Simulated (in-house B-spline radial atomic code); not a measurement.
# Yb⁵⁵⁺: excited configurations

Aim: the energies of several excited configurations of Yb⁵⁵⁺ above a reference configuration, each from its own self-consistent run.

The numbers are computed with in-house B-spline radial atomic code version 1 (Dirac-Hartree-Fock, average of configuration, Fermi nucleus, basis-set limit), except any that are marked as measured or tabulated.

### Step 1. Starting point

- element: ytterbium (Z = 70)
- charge: +55
- electrons: 15
- configuration: [Ne] 3s2 3p3
- Hamiltonian: Dirac-Coulomb
- nucleus: Fermi, rms radius 5.311 fm

Outer shells as boxes (Hund's rule):

[Ne] 3s2 3p3
```
[Ne] core
3s [↑↓]
3p [↑ ][↑ ][↑ ]
```

The boxes draw the filling by Hund's rule, which heavy ions in jj coupling don't follow; these runs average over all states of the configuration.

Input settings:

```ini
Z = 70
electrons = 15.0
configuration = [Ne] 3s2 3p3
hamiltonian = dirac
method = hf
spin_polarised = False
nucleus = fermi
rms_radius = 5.3108
mass_number = 174
atomic_mass = 173.938867545
speed_of_light = 137.035999084
```

From the earlier run of the reference: total energy -10859.820219 hartree. Levels, eight at most:

```csv
orbital,occupation,energy (eV),<r> (bohr)
1s1/2,2,-65876.3,0.01965
2s1/2,2,-14560.9,0.08159
2p1/2,2,-14089.2,0.06787
2p3/2,4,-13013.4,0.07504
3s1/2,2,-5788.25,0.1989
3p1/2,1,-5624.75,0.1873
3p3/2,2,-5346.30,0.1980
```

### Step 2. Run with [He] 2s2 2p5 3s2 3p3 5s1

The settings differ from step 1 so:

```diff
@@ -2,3 +2,3 @@
 electrons = 15.0
-configuration = [Ne] 3s2 3p3
+configuration = [He] 2s2 2p5 3s2 3p3 5s1
 hamiltonian = dirac
```

The program writes no log. Results of the run, from its result record (rounded, main fields):

```text
status: converged
iterations: 7
energy [hartree]: {"total": -10439.24405, "kinetic": 11883.300407, "nuclear": -23187.8264529, "coulomb": 991.981656427, "exact_exchange": -126.699660515}
breit [hartree]: {"gaunt": 12.02913, "retardation": -1.089074, "frequency_dependence": -0.1921319}
qed [hartree]: {"self_energy": 11.27677, "uehling": -2.009563, "wichmann_kroll": 0.07321137}
recoil [hartree]: 0.02511546
total_with_corrections [hartree]: -10419.1305938
orbitals [hartree, bohr; first row names the columns]:
  - ["name", "occ", "eps", "<r>"]
  - ["1s1/2", 2.0, -2434.3181, 0.019639]
  - ["2s1/2", 2.0, -543.10499, 0.081227]
  - ["2p1/2", 1.6667, -527.4983, 0.067396]
  - ["2p3/2", 3.3333, -487.51781, 0.074476]
  - ["3s1/2", 2.0, -216.49026, 0.19706]
  - ["3p1/2", 1.0, -210.77143, 0.18541]
  - ["3p3/2", 2.0, -200.28512, 0.19598]
  - ["5s1/2", 1.0, -70.570478, 0.59535]
sum_r [bohr^k]: {"-1": 331.2757, "1": 2.129155, "2": 0.6630012}
energy_minus_base [hartree]: 420.576169
energy_minus_base_with_corrections [hartree]: 419.683464
```

Run time: 0.3 s. Hardware: 1 thread, shared host.

energy_minus_base is the energy less that of the reference run.

### Step 3. [Ne] 3s1 3p3 7f1

The settings differ from step 2 so:

```diff
@@ -2,3 +2,3 @@
 electrons = 15.0
-configuration = [He] 2s2 2p5 3s2 3p3 5s1
+configuration = [Ne] 3s1 3p3 7f1
 hamiltonian = dirac
```

From the record:

```text
status: converged
iterations: 7
energy [hartree]: {"total": -10679.5252075, "kinetic": 12122.319686, "nuclear": -23717.5546175, "coulomb": 1052.75468695, "exact_exchange": -137.044962964}
breit [hartree]: {"gaunt": 12.87559, "retardation": -1.197078, "frequency_dependence": -0.2277945}
qed [hartree]: {"self_energy": 11.10138, "uehling": -1.973618, "wichmann_kroll": 0.07196584}
recoil [hartree]: 0.02478513
total_with_corrections [hartree]: -10658.8499749
orbitals [hartree, bohr; first row names the columns]:
  - ["name", "occ", "eps", "<r>"]
  - ["1s1/2", 2.0, -2426.2287, 0.019649]
  - ["2s1/2", 2.0, -539.37009, 0.081594]
  - ["2p1/2", 2.0, -522.36332, 0.067805]
  - ["2p3/2", 4.0, -482.73638, 0.074957]
  - ["3s1/2", 1.0, -216.09106, 0.19801]
  - ["3p1/2", 1.0, -209.71917, 0.18649]
  - ["3p3/2", 2.0, -199.36955, 0.19712]
  - ["7f5/2", 0.42857, -32.438479, 1.1863]
  - ["7f7/2", 0.57143, -32.364963, 1.1894]
sum_r [bohr^k]: {"-1": 338.8428, "1": 2.604731, "2": 1.825936}
energy_minus_base [hartree]: 180.295012
energy_minus_base_with_corrections [hartree]: 179.964083
```

It took 0.45 s on 1 thread, shared host.

### Step 4. [Ne] 3s2 3p2 5d1

The settings differ from step 3 so:

```diff
@@ -2,3 +2,3 @@
 electrons = 15.0
-configuration = [Ne] 3s1 3p3 7f1
+configuration = [Ne] 3s2 3p2 5d1
 hamiltonian = dirac
```

From the record:

```text
status: converged
iterations: 7
energy [hartree]: {"total": -10725.150936, "kinetic": 12187.2835823, "nuclear": -23840.4380208, "coulomb": 1068.30236548, "exact_exchange": -140.298863014}
breit [hartree]: {"gaunt": 12.8326, "retardation": -1.180334, "frequency_dependence": -0.2176597}
qed [hartree]: {"self_energy": 11.26177, "uehling": -2.002629, "wichmann_kroll": 0.07298718}
recoil [hartree]: 0.02520834
total_with_corrections [hartree]: -10704.3589931
orbitals [hartree, bohr; first row names the columns]:
  - ["name", "occ", "eps", "<r>"]
  - ["1s1/2", 2.0, -2425.3705, 0.019648]
  - ["2s1/2", 2.0, -538.61941, 0.081516]
  - ["2p1/2", 2.0, -521.40974, 0.067809]
  - ["2p3/2", 4.0, -481.78622, 0.074961]
  - ["3s1/2", 2.0, -214.73914, 0.19822]
  - ["3p1/2", 0.66667, -209.14218, 0.18656]
  - ["3p3/2", 1.3333, -198.82988, 0.19714]
  - ["5d3/2", 0.4, -65.481033, 0.58727]
  - ["5d5/2", 0.6, -64.99664, 0.59225]
sum_r [bohr^k]: {"-1": 340.5986, "1": 2.011718, "2": 0.6277193}
energy_minus_base [hartree]: 134.669283
energy_minus_base_with_corrections [hartree]: 134.455065
```

Wall time 0.41 s (1 thread, shared host).

### Step 5. Run with [Ne] 3s2 3p2 4s1

The settings differ from step 4 so:

```diff
@@ -2,3 +2,3 @@
 electrons = 15.0
-configuration = [Ne] 3s2 3p2 5d1
+configuration = [Ne] 3s2 3p2 4s1
 hamiltonian = dirac
```

From the record:

```text
status: converged
iterations: 7
energy [hartree]: {"total": -10773.2599437, "kinetic": 12247.8238594, "nuclear": -23963.5789859, "coulomb": 1083.3686495, "exact_exchange": -140.873466771}
breit [hartree]: {"gaunt": 12.88998, "retardation": -1.186146, "frequency_dependence": -0.2167744}
qed [hartree]: {"self_energy": 11.32945, "uehling": -2.013982, "wichmann_kroll": 0.07339031}
recoil [hartree]: 0.02539412
total_with_corrections [hartree]: -10752.3586356
orbitals [hartree, bohr; first row names the columns]:
  - ["name", "occ", "eps", "<r>"]
  - ["1s1/2", 2.0, -2424.0517, 0.019648]
  - ["2s1/2", 2.0, -537.60548, 0.081517]
  - ["2p1/2", 2.0, -520.30851, 0.067822]
  - ["2p3/2", 4.0, -480.70668, 0.074976]
  - ["3s1/2", 2.0, -213.95242, 0.19828]
  - ["3p1/2", 0.66667, -208.2658, 0.18666]
  - ["3p3/2", 1.3333, -197.96787, 0.19728]
  - ["4s1/2", 1.0, -113.30073, 0.37115]
sum_r [bohr^k]: {"-1": 342.3579, "1": 1.793076, "2": 0.3873505}
energy_minus_base [hartree]: 86.5602754
energy_minus_base_with_corrections [hartree]: 86.4554226
```

It took 0.27 s on 1 thread, shared host.

### Step 6. Configuration [Ne] 3s2 3p2 7s1

The settings differ from step 5 so:

```diff
@@ -2,3 +2,3 @@
 electrons = 15.0
-configuration = [Ne] 3s2 3p2 4s1
+configuration = [Ne] 3s2 3p2 7s1
 hamiltonian = dirac
```

From the record:

```text
status: converged
iterations: 7
energy [hartree]: {"total": -10694.689966, "kinetic": 12158.2660885, "nuclear": -23765.7312737, "coulomb": 1052.93300037, "exact_exchange": -140.157781087}
breit [hartree]: {"gaunt": 12.82296, "retardation": -1.176628, "frequency_dependence": -0.2175466}
qed [hartree]: {"self_energy": 11.27381, "uehling": -2.004723, "wichmann_kroll": 0.07306154}
recoil [hartree]: 0.02517934
total_with_corrections [hartree]: -10673.8938542
orbitals [hartree, bohr; first row names the columns]:
  - ["name", "occ", "eps", "<r>"]
  - ["1s1/2", 2.0, -2426.5192, 0.019648]
  - ["2s1/2", 2.0, -539.75052, 0.081506]
  - ["2p1/2", 2.0, -522.54592, 0.067801]
  - ["2p3/2", 4.0, -482.91564, 0.074951]
  - ["3s1/2", 2.0, -215.70922, 0.19811]
  - ["3p1/2", 0.66667, -210.12124, 0.18645]
  - ["3p3/2", 1.3333, -199.7947, 0.19701]
  - ["7s1/2", 1.0, -34.728776, 1.209]
sum_r [bohr^k]: {"-1": 339.5314, "1": 2.629959, "2": 1.863375}
energy_minus_base [hartree]: 165.130253
energy_minus_base_with_corrections [hartree]: 164.920204
```

It took 0.29 s on 1 thread, shared host.

### Step 7. All configurations in order

| net move | configuration | energy above the reference (eV) | with Breit, QED, recoil (eV) | largest <r> (bohr) |
| --- | --- | --- | --- | --- |
| 3p → 4s | [Ne] 3s2 3p2 4s1 | 2355.43 | 2352.57 | 0.371 |
| 3p → 5d | [Ne] 3s2 3p2 5d1 | 3664.54 | 3658.71 | 0.592 |
| 3p → 7s | [Ne] 3s2 3p2 7s1 | 4493.42 | 4487.71 | 1.21 |
| 3s → 7f | [Ne] 3s1 3p3 7f1 | 4906.08 | 4897.07 | 1.19 |
| 2p → 5s | [He] 2s2 2p5 3s2 3p3 5s1 | 11444.5 | 11420.2 | 0.595 |

Quantum defects of the promoted electron, δ = n − ζ/√(−2ε) with ζ = 56 and ε its orbital energy in hartree:

| promotion | δ |
| --- | --- |
| 3p → 4s | 0.280 |
| 3p → 5d | 0.096 |
| 3p → 7s | 0.281 |
| 3s → 7f | 0.043 |
| 2p → 5s | 0.286 |

What this shows: At the bottom stands 3p → 4s (2355.43 eV), at the top 2p → 5s (11444.5 eV). 1 of them lies more than 2 % above the ionisation threshold that Koopmans' theorem gives (5346.30 eV), where such states can decay by emitting an electron. Of those tabulated, the defect is largest for 5s (0.29) and least for 7f (0.04); at this charge much of the defect is relativistic. Two partly filled shells share a symmetry and can mix in the average, which may lower the energy, for: 2p → 5s. These are averages over configurations, without correlation, not spectroscopic levels.
